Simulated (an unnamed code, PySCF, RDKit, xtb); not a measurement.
# C2H3AlBF: from the formula to a structure, part 2 of 3

Given the formula C2H3AlBF and nothing else, which arrangement of the atoms is the most stable in the gas at 600 K, and what are its properties?

xtb, the unnamed code and PySCF; isolated molecules. Earlier steps stand in the parts before.

### 6 The relaxed candidates

| label | spin | r2SCAN-D4/def2-SVP (kcal/mol) | r2SCAN-D4/def2-SVP, relaxed (kcal/mol) | time | note |
| --- | --- | --- | --- | --- | --- |
| c653a | singlet | 0.0 | 0.0 | 3.3 min |  |
| c965 | singlet | 2.4 | 4.2 | 40 s |  |
| c899a | singlet | 4.4 | 6.5 | 50 s |  |
| c930a | singlet | 5.4 | 6.8 | 43 s |  |
| c722a | singlet | 19.0 | 11.6 | 1.7 min | rearranged to C=[C]1[BH][Al]1[F] |
| c749a | singlet | 13.2 | 15.0 | 43 s |  |

c653a: Bond lengths: C1–C2 1.369 Å, C1–Al3 1.919 Å, C1–B4 1.510 Å, C2–B4 1.458 Å, Al3–F5 1.667 Å, Al3–H6 1.575 Å, C2–H7 1.094 Å, B4–H8 1.193 Å. Some angles: C1–C2–B4 64.5°, C2–C1–Al3 151.5°, C2–C1–B4 60.6°, Al3–C1–B4 147.9°, C1–Al3–F5 117.7°, C1–B4–C2 54.9°, C1–C2–H7 136.1°, B4–C2–H7 159.4°, C1–Al3–H6 124.2°, F5–Al3–H6 118.0°.

c965: Bond lengths: C1–C2 1.382 Å, C1–Al3 1.954 Å, C2–B4 1.562 Å, Al3–B4 2.082 Å, Al3–F5 1.667 Å, C1–H6 1.099 Å, C2–H7 1.105 Å, B4–H8 1.204 Å. Some angles: C1–C2–B4 113.5°, C2–C1–Al3 90.3°, C1–Al3–B4 75.2°, C1–Al3–F5 132.9°, B4–Al3–F5 151.9°, C2–B4–Al3 81.0°, C1–C2–H7 121.3°, B4–C2–H7 125.2°, C2–C1–H6 121.4°, Al3–C1–H6 148.3°.

c899a: Bond lengths: C1–C2 1.343 Å, C1–B4 1.494 Å, C2–B4 1.494 Å, Al3–B4 2.079 Å, Al3–F5 1.675 Å, C1–H6 1.093 Å, Al3–H7 1.587 Å, C2–H8 1.093 Å. Some angles: C1–C2–B4 63.3°, C2–C1–B4 63.3°, C1–B4–C2 53.4°, C1–B4–Al3 153.3°, C2–B4–Al3 153.3°, B4–Al3–F5 118.8°, C1–C2–H8 140.9°, B4–C2–H8 155.8°, C2–C1–H6 140.9°, B4–C1–H6 155.8°.

c930a: Bond lengths: C1–C2 1.240 Å, C2–Al3 1.904 Å, C1–B4 1.503 Å, Al3–F5 1.663 Å, B4–H6 1.206 Å, B4–H7 1.206 Å, Al3–H8 1.569 Å. Angles: C1–C2–Al3 178.2°, C2–C1–B4 179.8°, C2–Al3–F5 117.4°, C2–Al3–H8 123.3°, F5–Al3–H8 119.3°, C1–B4–H6 120.0°, C1–B4–H7 120.0°, H6–B4–H7 120.0°.

### 7 Harmonic analysis of the finalists

The lowest few in one piece go on as finalists (c722a, c749a drop out). Harmonic vibrations at r2SCAN-D4/def2-SVP test each finalist and give the zero-point energy and the thermal terms. The first, c653a:

Contents of input.yaml:

```yaml
crystal:
  periodic: [false, false, false]
  atoms:
    - symbol: C
      position_ang: [0.243942, -1.107730, 0.074239]
    - symbol: C
      position_ang: [1.548238, -0.702170, -0.013758]
    - symbol: Al
      position_ang: [-1.260457, -1.741751, 1.083806]
    - symbol: B
      position_ang: [0.814032, -0.735406, -1.273306]
    - symbol: F
      position_ang: [-2.296688, -0.605328, 1.727190]
    - symbol: H
      position_ang: [-1.628931, -3.262772, 1.263421]
    - symbol: H
      position_ang: [2.377328, -0.556902, 0.685296]
    - symbol: H
      position_ang: [0.672658, -0.603175, -2.450335]
basis:
  gaussian:
    orbitals: def2-SVP
hamiltonian:
  xc: {name: r2SCAN}
  dispersion: d4
scf:
  lower_state_search: off
phonons: {}
```

Launch:

```bash
$ dft run input.yaml --threads 1 --pin off --max-ram 2610MiB --events-out events.jsonl --progress --plain --runs-dir runs
```

The log of the run, cut to the lines that bear on the results:

```text
Warning: RAYON_NUM_THREADS=1 ignored (pool sized by the plan → 1); use --threads N
Functional definition: r2SCAN
  name "r2SCAN"
[...]
985 factors; their error is unknown
[...]
mean field -12103.18161399 eV, -444.7837204829 hartree, gradient 6.3e-6 eV, S^2 0.000000; 0 other end points of the search recorded, 0 dependent functions left out
[...]
reference -12103.18162677 eV, -444.7837209528 hartree; 21, 21 occupied and 68, 68 virtual orbitals, 985 factors
[...]
Atom 6 at     2.377328    -0.556902     0.685296 Å, force    -0.000293     0.000050    -0.000110 eV/Å
Atom 7 at     0.672658    -0.603175    -2.450335 Å, force    -0.000276    -0.000031    -0.000306 eV/Å
Dipole moment:     0.263166    -0.158760     0.047888 e Å
Vibrations: 63.90 124.82 127.69 350.08 485.69 504.95 670.05 766.41 793.62 865.80 916.60 951.54 1069.10 1247.90 1593.17 1986.90 2737.76 3193.09 cm⁻¹, zero-point energy 1.143696 eV
Checks for a lower state left out: stability, starts, cluster_reference, orbital_swaps, neighbouring_geometries, increment
```

Run time: 3.5 min. Hardware: 1 thread of Intel Xeon at 2.50GHz (Skylake/Cascade Lake), shared host.

### 8 Thermal terms of the finalists

At 600 K and 1 atm, ideal gas, rigid rotor and harmonic oscillator:

| label | SMILES | spin | point group | lowest mode (cm⁻¹) | zero-point (kcal/mol) | G − E (kcal/mol) |
| --- | --- | --- | --- | --- | --- | --- |
| c653a | [F][AlH][C]1=CB1 | singlet | C1 | 64 | 26.4 | -20.7 |
| c965 | [F][Al]1[BH][CH][CH]1 ‡ | singlet | Cs | 38 | 28.8 | -16.2 |
| c899a | [F][AlH][B]1C=C1 | singlet | Cs | 67 | 27.2 | -19.1 |
| c930a | BC#[C][AlH][F] | singlet | Cs | 85 | 24.7 | -22.5 |

Chiral structures get −RT ln 2 for their mirror image.

‡ marks the bonded skeleton alone, with all bonds drawn single: no Lewis structure was assigned that passes a check against the bond lengths.

### 9 Energies at the top level

Single points at CCSD(T)/def2-SVP + MP2/def2-TZVPP - MP2/def2-SVP on the refined geometries decide the order.

c653a, CCSD(T)/def2-SVP:

input.yaml: that of step 7 with these lines changed.

```diff
@@ -20,9 +20,3 @@
 basis:
-  gaussian:
-    orbitals: def2-SVP
-hamiltonian:
-  xc: {name: r2SCAN}
-  dispersion: d4
-scf:
-  lower_state_search: off
-phonons: {}
+  gaussian: {orbitals: def2-SVP}
+correlation: {method: ccsd_t, frozen_orbitals: {F: 1, B: 1, Al: 5, C: 1, H: 0}}
```

Launch:

```bash
$ dft run input.yaml --threads 1 --pin off --max-ram 2610MiB --events-out events.jsonl --progress --plain --runs-dir runs
```

The log of the run, cut to the lines that bear on the results:

```text
Warning: RAYON_NUM_THREADS=1 ignored (pool sized by the plan → 1); use --threads N
Functional definition: HF
  name "HF"
[...]
875 factors; integrals over basis functions are off by at most 1.2e-3 eV
[...]
mean field -12063.23335046 eV, -443.3156488762 hartree, gradient 1.2e-6 eV, S^2 0.000000; 0 other end points of the search recorded, 0 dependent functions left out
9 core orbitals not correlated: weight in the atoms' cores, before any rotation towards them, 1.000 or more for the frozen orbitals, at most 0.000 for the correlated occupied ones
reference -12063.23335046 eV, -443.3156488762 hartree; 12, 12 occupied and 68, 68 virtual orbitals, 875 factors
second order -15.55039117 eV of doubles, -0.00000000 eV of singles
cycle   1  -15.89779156 eV  change   -3.5e-1 eV  update   9.6e-2
[...]
cycle   9  -16.41070694 eV  change   -1.1e-7 eV  update   2.2e-5
perturbative correction -0.52093666 eV, -0.0191440691 hartree
Total energy: -12080.16499406 eV, -443.9378753018 hartree
```

Wall time 11 s (1 thread of Intel Xeon at 2.50GHz (Skylake/Cascade Lake), shared host).

### 10 c653a at MP2/def2-TZVPP

Contents of input.yaml:

```yaml
crystal:
  periodic: [false, false, false]
  atoms:
    - {symbol: C, position_ang: [0.243942, -1.107730, 0.074239]}
    - {symbol: C, position_ang: [1.548238, -0.702170, -0.013758]}
    - {symbol: Al, position_ang: [-1.260457, -1.741751, 1.083806]}
    - {symbol: B, position_ang: [0.814032, -0.735406, -1.273306]}
    - {symbol: F, position_ang: [-2.296688, -0.605328, 1.727190]}
    - {symbol: H, position_ang: [-1.628931, -3.262772, 1.263421]}
    - {symbol: H, position_ang: [2.377328, -0.556902, 0.685296]}
    - {symbol: H, position_ang: [0.672658, -0.603175, -2.450335]}
basis:
  gaussian: {orbitals: def2-TZVPP}
correlation: {method: mp2, frozen_orbitals: {F: 1, B: 1, Al: 5, C: 1, H: 0}}
```

Launch:

```bash
$ dft run input.yaml --threads 1 --pin off --max-ram 2610MiB --events-out events.jsonl --progress --plain --runs-dir runs
```

The log of the run, cut to the lines that bear on the results:

```text
Warning: RAYON_NUM_THREADS=1 ignored (pool sized by the plan → 1); use --threads N
[... 2 set-up lines as earlier in the session ...]
[...]
1266 factors; integrals over basis functions are off by at most 1.6e-3 eV
[...]
mean field -12072.06158885 eV, -443.6400806530 hartree, gradient 5.1e-6 eV, S^2 0.000000; 0 other end points of the search recorded, 0 dependent functions left out
9 core orbitals not correlated: weight in the atoms' cores, before any rotation towards them, 1.000 or more for the frozen orbitals, at most 0.000 for the correlated occupied ones
reference -12072.06158885 eV, -443.6400806530 hartree; 12, 12 occupied and 187, 187 virtual orbitals, 1266 factors
second order -19.53008999 eV of doubles, -0.00000000 eV of singles
Total energy: -12091.59167884 eV, -444.3577982222 hartree
```

It took 13 s on 1 thread of Intel Xeon at 2.50GHz (Skylake/Cascade Lake), shared host.

### 11 c965 at CCSD(T)/def2-SVP

Contents of input.yaml:

```yaml
crystal:
  periodic: [false, false, false]
  atoms:
    - symbol: C
      position_ang: [-0.116259, 1.191215, 0.048932]
    - symbol: C
      position_ang: [-0.153763, 0.355718, -1.051783]
    - symbol: Al
      position_ang: [0.767791, -0.205195, 1.091367]
    - symbol: B
      position_ang: [0.473532, -1.049946, -0.788731]
    - symbol: F
      position_ang: [1.316593, -0.272164, 2.664311]
    - symbol: H
      position_ang: [-0.524879, 2.210665, 0.008401]
    - symbol: H
      position_ang: [-0.595149, 0.686480, -2.009322]
    - symbol: H
      position_ang: [0.562405, -1.957721, -1.574456]
basis:
  gaussian:
    orbitals: def2-SVP
correlation:
  method: ccsd_t
  frozen_orbitals: {F: 1, B: 1, Al: 5, C: 1, H: 0}
```

Launch:

```bash
$ dft run input.yaml --threads 1 --pin off --max-ram 2610MiB --events-out events.jsonl --progress --plain --runs-dir runs
```

The log of the run, cut to the lines that bear on the results:

```text
Warning: RAYON_NUM_THREADS=1 ignored (pool sized by the plan → 1); use --threads N
[... 2 set-up lines as earlier in the session ...]
[...]
878 factors; integrals over basis functions are off by at most 9.4e-4 eV
[...]
mean field -12062.85350070 eV, -443.3016896549 hartree, gradient 1.2e-6 eV, S^2 0.000000; 0 other end points of the search recorded, 0 dependent functions left out
9 core orbitals not correlated: weight in the atoms' cores, before any rotation towards them, 1.000 or more for the frozen orbitals, at most 0.000 for the correlated occupied ones
reference -12062.85350070 eV, -443.3016896549 hartree; 12, 12 occupied and 68, 68 virtual orbitals, 878 factors
second order -15.63629671 eV of doubles, -0.00000000 eV of singles
cycle   1  -16.03284029 eV  change   -4.0e-1 eV  update   1.0e-1
[...]
cycle  10  -16.57380737 eV  change   -1.1e-5 eV  update   1.7e-5
perturbative correction -0.55639364 eV, -0.0204470893 hartree
Total energy: -12079.98370171 eV, -443.9312129309 hartree
```

Wall time 14 s (1 thread of Intel Xeon at 2.50GHz (Skylake/Cascade Lake), shared host).

### 12 Free energies and the winner

Energies in kcal/mol from c930a; G adds the thermal terms to the CCSD(T)/def2-SVP + MP2/def2-TZVPP - MP2/def2-SVP energy. The columns left of the relaxed level are at the tight-binding geometries.

| label | SMILES | spin | GFN2-xTB | HF/STO-3G | r2SCAN-D4/def2-SVP | r2SCAN-D4/def2-SVP, relaxed | HF/def2-SVP | MP2/def2-SVP | CCSD(T)/def2-SVP + MP2/def2-TZVPP - MP2/def2-SVP | G | share at equilibrium | T1 |
| --- | --- | --- | --- | --- | --- | --- | --- | --- | --- | --- | --- | --- |
| c930a | BC#[C][AlH][F] | singlet | 0.0 | 0.0 | 0.0 | 0.0 | 0.0 | 0.0 | 0.0 | 0.0 | 84.6 % | 0.016 |
| c653a | [F][AlH][C]1=CB1 | singlet | 10.3 | -1.4 | -5.4 | -6.8 | -1.6 | -4.1 | 0.2 | 2.0 | 15.3 % | 0.013 |
| c965 | [F][Al]1[BH][CH][CH]1 ‡ | singlet | 18.6 | 19.8 | -3.0 | -2.6 | 7.2 | 2.7 | 1.9 | 8.2 | 0.1 % | 0.014 |
| c899a | [F][AlH][B]1C=C1 | singlet | 20.5 | 10.2 | -1.0 | -0.3 | 5.9 | 3.1 | 7.2 | 10.6 | < 0.1 % | 0.013 |

‡ marks the bonded skeleton alone, with all bonds drawn single: no Lewis structure was assigned that passes a check against the bond lengths.

Lowest found: c930a, `BC#[C][AlH][F]`, a singlet of point group Cs. Bond lengths: C1–C2 1.240 Å, C2–Al3 1.904 Å, C1–B4 1.503 Å, Al3–F5 1.663 Å, B4–H6 1.206 Å, B4–H7 1.206 Å, Al3–H8 1.569 Å. Angles: C1–C2–Al3 178.2°, C2–C1–B4 179.8°, C2–Al3–F5 117.4°, C2–Al3–H8 123.3°, F5–Al3–H8 119.3°, C1–B4–H6 120.0°, C1–B4–H7 120.0°, H6–B4–H7 120.0°.

```xyz
8

C    -0.3163    1.1644    0.4198
C     0.8313    0.6988    0.4799
Al    2.5702   -0.0710    0.5685
B    -1.7050    1.7343    0.3478
F     3.8585    0.9676    0.7324
H    -2.1823    2.0262   -0.7207
H    -2.3423    1.8986    1.3585
H     2.8341   -1.6158    0.4948
```

### 13 Density, orbitals and dipole (PBE0/def2-TZVPD)

Contents of input.yaml:

```yaml
crystal:
  periodic: [false, false, false]
  atoms:
    - symbol: C
      position_ang: [-0.316336, 1.164366, 0.419828]
    - symbol: C
      position_ang: [0.831266, 0.698825, 0.479940]
    - symbol: Al
      position_ang: [2.570228, -0.070993, 0.568468]
    - symbol: B
      position_ang: [-1.704996, 1.734329, 0.347769]
    - symbol: F
      position_ang: [3.858468, 0.967635, 0.732417]
    - symbol: H
      position_ang: [-2.182273, 2.026193, -0.720708]
    - symbol: H
      position_ang: [-2.342303, 1.898595, 1.358459]
    - symbol: H
      position_ang: [2.834145, -1.615848, 0.494815]
basis:
  gaussian: {orbitals: def2-TZVPD}
hamiltonian: {xc: {name: PBE0}}
output: {forces: true, orbitals: {seedname: orbitals}}
```

Launch:

```bash
$ dft run input.yaml --threads 1 --pin off --max-ram 2610MiB --events-out events.jsonl --progress --plain --runs-dir runs
```

The log of the run, cut to the lines that bear on the results:

```text
Warning: RAYON_NUM_THREADS=1 ignored (pool sized by the plan → 1); use --threads N
Functional definition: PBE0
  name "PBE0"
[...]
1157 factors; their error is unknown
[...]
mean field -12106.00706545 eV, -444.8875539090 hartree, gradient 2.6e-5 eV, S^2 0.000000; 0 other end points of the search recorded, 0 dependent functions left out
[...]
reference -12106.00710903 eV, -444.8875555105 hartree; 21, 21 occupied and 200, 200 virtual orbitals, 1157 factors
[...]
Atom 3 at    -1.704996     1.734329     0.347769 Å, force    -0.148964     0.060618    -0.007687 eV/Å
Atom 4 at     3.858468     0.967635     0.732417 Å, force    -0.402756    -0.305318    -0.050182 eV/Å
Atom 5 at    -2.182273     2.026193    -0.720708 Å, force     0.138068    -0.079119     0.253438 eV/Å
Atom 6 at    -2.342303     1.898595     1.358459 Å, force     0.175651    -0.048940    -0.237299 eV/Å
Atom 7 at     2.834145    -1.615848     0.494815 Å, force    -0.004137     0.046818     0.002433 eV/Å
Dipole moment:    -0.181357    -0.206671    -0.026748 e Å
```

It took 24 s on 1 thread of Intel Xeon at 2.50GHz (Skylake/Cascade Lake), shared host; peak memory 0.5 GiB.

### 14 Frequencies after a tight-binding relaxation (GFN2-xTB)

Contents of start.xyz:

```xyz
8
c930a
C     -0.316336     1.164366     0.419828
C      0.831266     0.698825     0.479940
Al     2.570228    -0.070993     0.568468
B     -1.704996     1.734329     0.347769
F      3.858468     0.967635     0.732417
H     -2.182273     2.026193    -0.720708
H     -2.342303     1.898595     1.358459
H      2.834145    -1.615848     0.494815
```

Launch:

```bash
$ xtb start.xyz --gfn 2 --ohess tight
```

The log of the run, cut to the lines that bear on the results:

```text
[...]
         ::                     SUMMARY                     ::
         :::::::::::::::::::::::::::::::::::::::::::::::::::::
         :: total energy             -12.859356493538 Eh    ::
         :: gradient norm              0.000779993300 Eh/a0 ::
         :: HOMO-LUMO gap              3.150177300520 eV    ::
         ::.................................................::
         :: SCC energy               -13.033681041946 Eh    ::
         :: -> isotropic ES            0.055902138586 Eh    ::
         :: -> anisotropic ES          0.005482958332 Eh    ::
         :: -> anisotropic XC         -0.002175799309 Eh    ::
         :: -> dispersion             -0.003541518206 Eh    ::
         :: repulsion energy           0.174324548409 Eh    ::
         :: add. restraining           0.000000000000 Eh    ::
         :: total charge               0.000000000000 e     ::
         :::::::::::::::::::::::::::::::::::::::::::::::::::::
[...]
          | TOTAL ENERGY              -12.859356493518 Eh   |
          | TOTAL ENTHALPY            -12.813247459739 Eh   |
          | TOTAL FREE ENERGY         -12.853517835506 Eh   |
          | GRADIENT NORM               0.000779996317 Eh/α |
[...]
```

### 15 Electronic excitations (TD-B3LYP/def2-SVPD)

An in-house driver calls PySCF's response routines at TD-B3LYP/def2-SVPD; it has no typed input.

The log of the run:

```text
coarse grid: 7832 points
cycle   1  E = -444.8056119524  dE =  1.473e-01  |g| = 6.371e-01  |ddm| = 1.061e+01
cycle   2  E = -444.6336653355  dE =  1.719e-01  |g| = 1.199e+00  |ddm| = 3.802e+00
cycle   3  E = -444.8879195582  dE = -2.543e-01  |g| = 9.334e-02  |ddm| = 1.962e+00
cycle   4  E = -444.8896475205  dE = -1.728e-03  |g| = 4.589e-02  |ddm| = 2.043e-01
cycle   5  E = -444.8901007099  dE = -4.532e-04  |g| = 2.427e-02  |ddm| = 7.675e-02
cycle   6  E = -444.8902694531  dE = -1.687e-04  |g| = 6.248e-03  |ddm| = 3.901e-02
cycle   7  E = -444.8902801202  dE = -1.067e-05  |g| = 6.663e-04  |ddm| = 1.217e-02
cycle   8  E = -444.8902802562  dE = -1.360e-07  |g| = 1.432e-04  |ddm| = 2.986e-03
final grid: 73240 points
cycle   9  E = -444.9589366866  dE = -1.693e-05  |g| = 2.755e-03  |ddm| = 1.538e-01
cycle  10  E = -444.9589348186  dE =  1.868e-06  |g| = 4.143e-03  |ddm| = 1.011e-02
cycle  11  E = -444.9589385696  dE = -3.751e-06  |g| = 4.050e-04  |ddm| = 5.907e-03
cycle  12  E = -444.9589385979  dE = -2.830e-08  |g| = 1.733e-04  |ddm| = 9.779e-04
cycle  13  E = -444.9589386042  dE = -6.258e-09  |g| = 7.672e-05  |ddm| = 3.902e-04
cycle  14  E = -444.9589386055  dE = -1.298e-09  |g| = 3.129e-05  |ddm| = 1.486e-04
cycle  15  E = -444.9589386058  dE = -2.740e-10  |g| = 4.959e-06  |ddm| = 5.035e-05
converged SCF energy = -444.9589386058

Static polarisability (au): isotropic 66.217, principal 47.309 48.168 103.175

Singlet excitations
state   eV       nm        f      main configurations
  1   3.6512    339.6   0.00001   H->L 0.99
  2   4.8920    253.4   0.00653   H-1->L 0.57, H->L+1 0.39
  3   5.4837    226.1   0.00077   H-1->L+1 0.97
  4   5.7443    215.8   0.09389   H-2->L 0.85
  5   5.9375    208.8   0.50939   H->L+1 0.50, H-1->L 0.28, H-2->L 0.11
  6   6.0366    205.4   0.00009   H-3->L 0.97
  7   6.4614    191.9   0.01398   H-2->L+1 0.93
  8   6.7203    184.5   0.02985   H->L+2 0.92

Triplet excitations (Tamm-Dancoff, eV): 3.3264 3.6218 4.3328
```

The roots found:

| excited state | energy (eV) | strength |
| --- | --- | --- |
| 1 | 3.651 | 0.0000 |
| 2 | 4.892 | 0.0065 |
| 3 | 5.484 | 0.0008 |
| 4 | 5.744 | 0.0939 |
| 5 | 5.938 | 0.5094 |
| 6 | 6.037 | 0.0001 |
| 7 | 6.461 | 0.0140 |
| 8 | 6.720 | 0.0299 |

### 16 NMR shieldings (GIAO PBE0/pcSseg-1)

An in-house driver calls PySCF's response routines at GIAO PBE0/pcSseg-1; it has no typed input.

The log of the run:

```text
coarse grid: 7832 points
cycle   1  E = -444.6547124917  dE =  1.771e-01  |g| = 6.482e-01  |ddm| = 2.672e+00
cycle   2  E = -444.5432146894  dE =  1.115e-01  |g| = 1.080e+00  |ddm| = 1.209e+00
cycle   3  E = -444.7322921618  dE = -1.891e-01  |g| = 7.848e-02  |ddm| = 7.116e-01
cycle   4  E = -444.7332509101  dE = -9.587e-04  |g| = 4.477e-02  |ddm| = 1.011e-01
cycle   5  E = -444.7336226533  dE = -3.717e-04  |g| = 2.618e-02  |ddm| = 5.241e-02
cycle   6  E = -444.7338105868  dE = -1.879e-04  |g| = 3.799e-03  |ddm| = 1.906e-02
cycle   7  E = -444.7338146551  dE = -4.068e-06  |g| = 6.372e-04  |ddm| = 4.081e-03
final grid: 73240 points
cycle   8  E = -444.7689957758  dE = -2.244e-05  |g| = 3.538e-03  |ddm| = 2.792e-02
cycle   9  E = -444.7689951784  dE =  5.974e-07  |g| = 3.900e-03  |ddm| = 9.538e-03
cycle  10  E = -444.7689997315  dE = -4.553e-06  |g| = 5.014e-04  |ddm| = 4.603e-03
cycle  11  E = -444.7689997768  dE = -4.528e-08  |g| = 1.948e-04  |ddm| = 4.296e-04
cycle  12  E = -444.7689997830  dE = -6.176e-09  |g| = 9.052e-05  |ddm| = 1.636e-04
cycle  13  E = -444.7689997848  dE = -1.766e-09  |g| = 4.002e-05  |ddm| = 7.779e-05
cycle  14  E = -444.7689997851  dE = -3.598e-10  |g| = 7.906e-06  |ddm| = 2.937e-05
converged SCF energy = -444.7689997851

GIAO shielding tensors (ppm)
atom      isotropic    diamagn.    paramagn.     s11        s22        s33       span
  0 C       52.437     257.323    -204.886    -73.542    -54.531    285.384    358.927
  1 C       12.046     257.052    -245.006    -47.385     -7.542     91.066    138.451
  2 Al     420.716     794.767    -374.052    383.192    390.355    488.601    105.409
  3 B       33.217     195.863    -162.645    -40.973      4.443    136.182    177.156
  4 F      318.023     467.186    -149.164    201.905    368.200    383.964    182.058
  5 H       24.572      28.742      -4.170     20.703     26.328     26.686      5.982
  6 H       24.572      28.152      -3.580     20.702     26.330     26.685      5.983
  7 H       26.801      28.570      -1.769     23.711     24.669     32.024      8.313
```

Isotropic shieldings, averaged over atoms that the bond graph makes equivalent (absolute, not shifts):

| atoms | shielding (ppm) |
| --- | --- |
| C1 | 52.4 |
| C2 | 12.0 |
| Al3 | 420.7 |
| B4 | 33.2 |
| F5 | 318.0 |
| H6, H7 | 24.57 |
| H8 | 26.80 |

### 17 The cation at the same geometry (PBE0/def2-TZVPD)

input.yaml: that of step 13 with these lines changed.

```diff
@@ -20,4 +20,9 @@
 basis:
-  gaussian: {orbitals: def2-TZVPD}
-hamiltonian: {xc: {name: PBE0}}
-output: {forces: true, orbitals: {seedname: orbitals}}
+  gaussian:
+    orbitals: def2-TZVPD
+hamiltonian:
+  xc: pbe0
+total_charge: 1
+magnetization:
+  spin_polarized: true
+  initial_magnetization: 1
```

Launch:

```bash
$ dft run input.yaml --threads 1 --pin off --max-ram 2610MiB --events-out events.jsonl --progress --plain --runs-dir runs
```

The log of the run, cut to the lines that bear on the results:

```text
Warning: RAYON_NUM_THREADS=1 ignored (pool sized by the plan → 1); use --threads N
[... 2 set-up lines as earlier in the session ...]
[...]
1157 factors; their error is unknown
[...]
mean field -12095.66320058 eV, -444.5074238862 hartree, gradient 1.7e-5 eV, S^2 0.755907; 5 other end points of the search recorded, 0 dependent functions left out
reference -12095.66324205 eV, -444.5074254103 hartree; 21, 20 occupied and 200, 201 virtual orbitals, 1157 factors
Total energy: -12095.66324205 eV, -444.5074254103 hartree
```

Wall time 99 s (1 thread of Intel Xeon at 2.50GHz (Skylake/Cascade Lake), shared host); peak memory 0.81 GiB.

Difference from the parent: 10.34 eV.

[end of part 2 of 3]
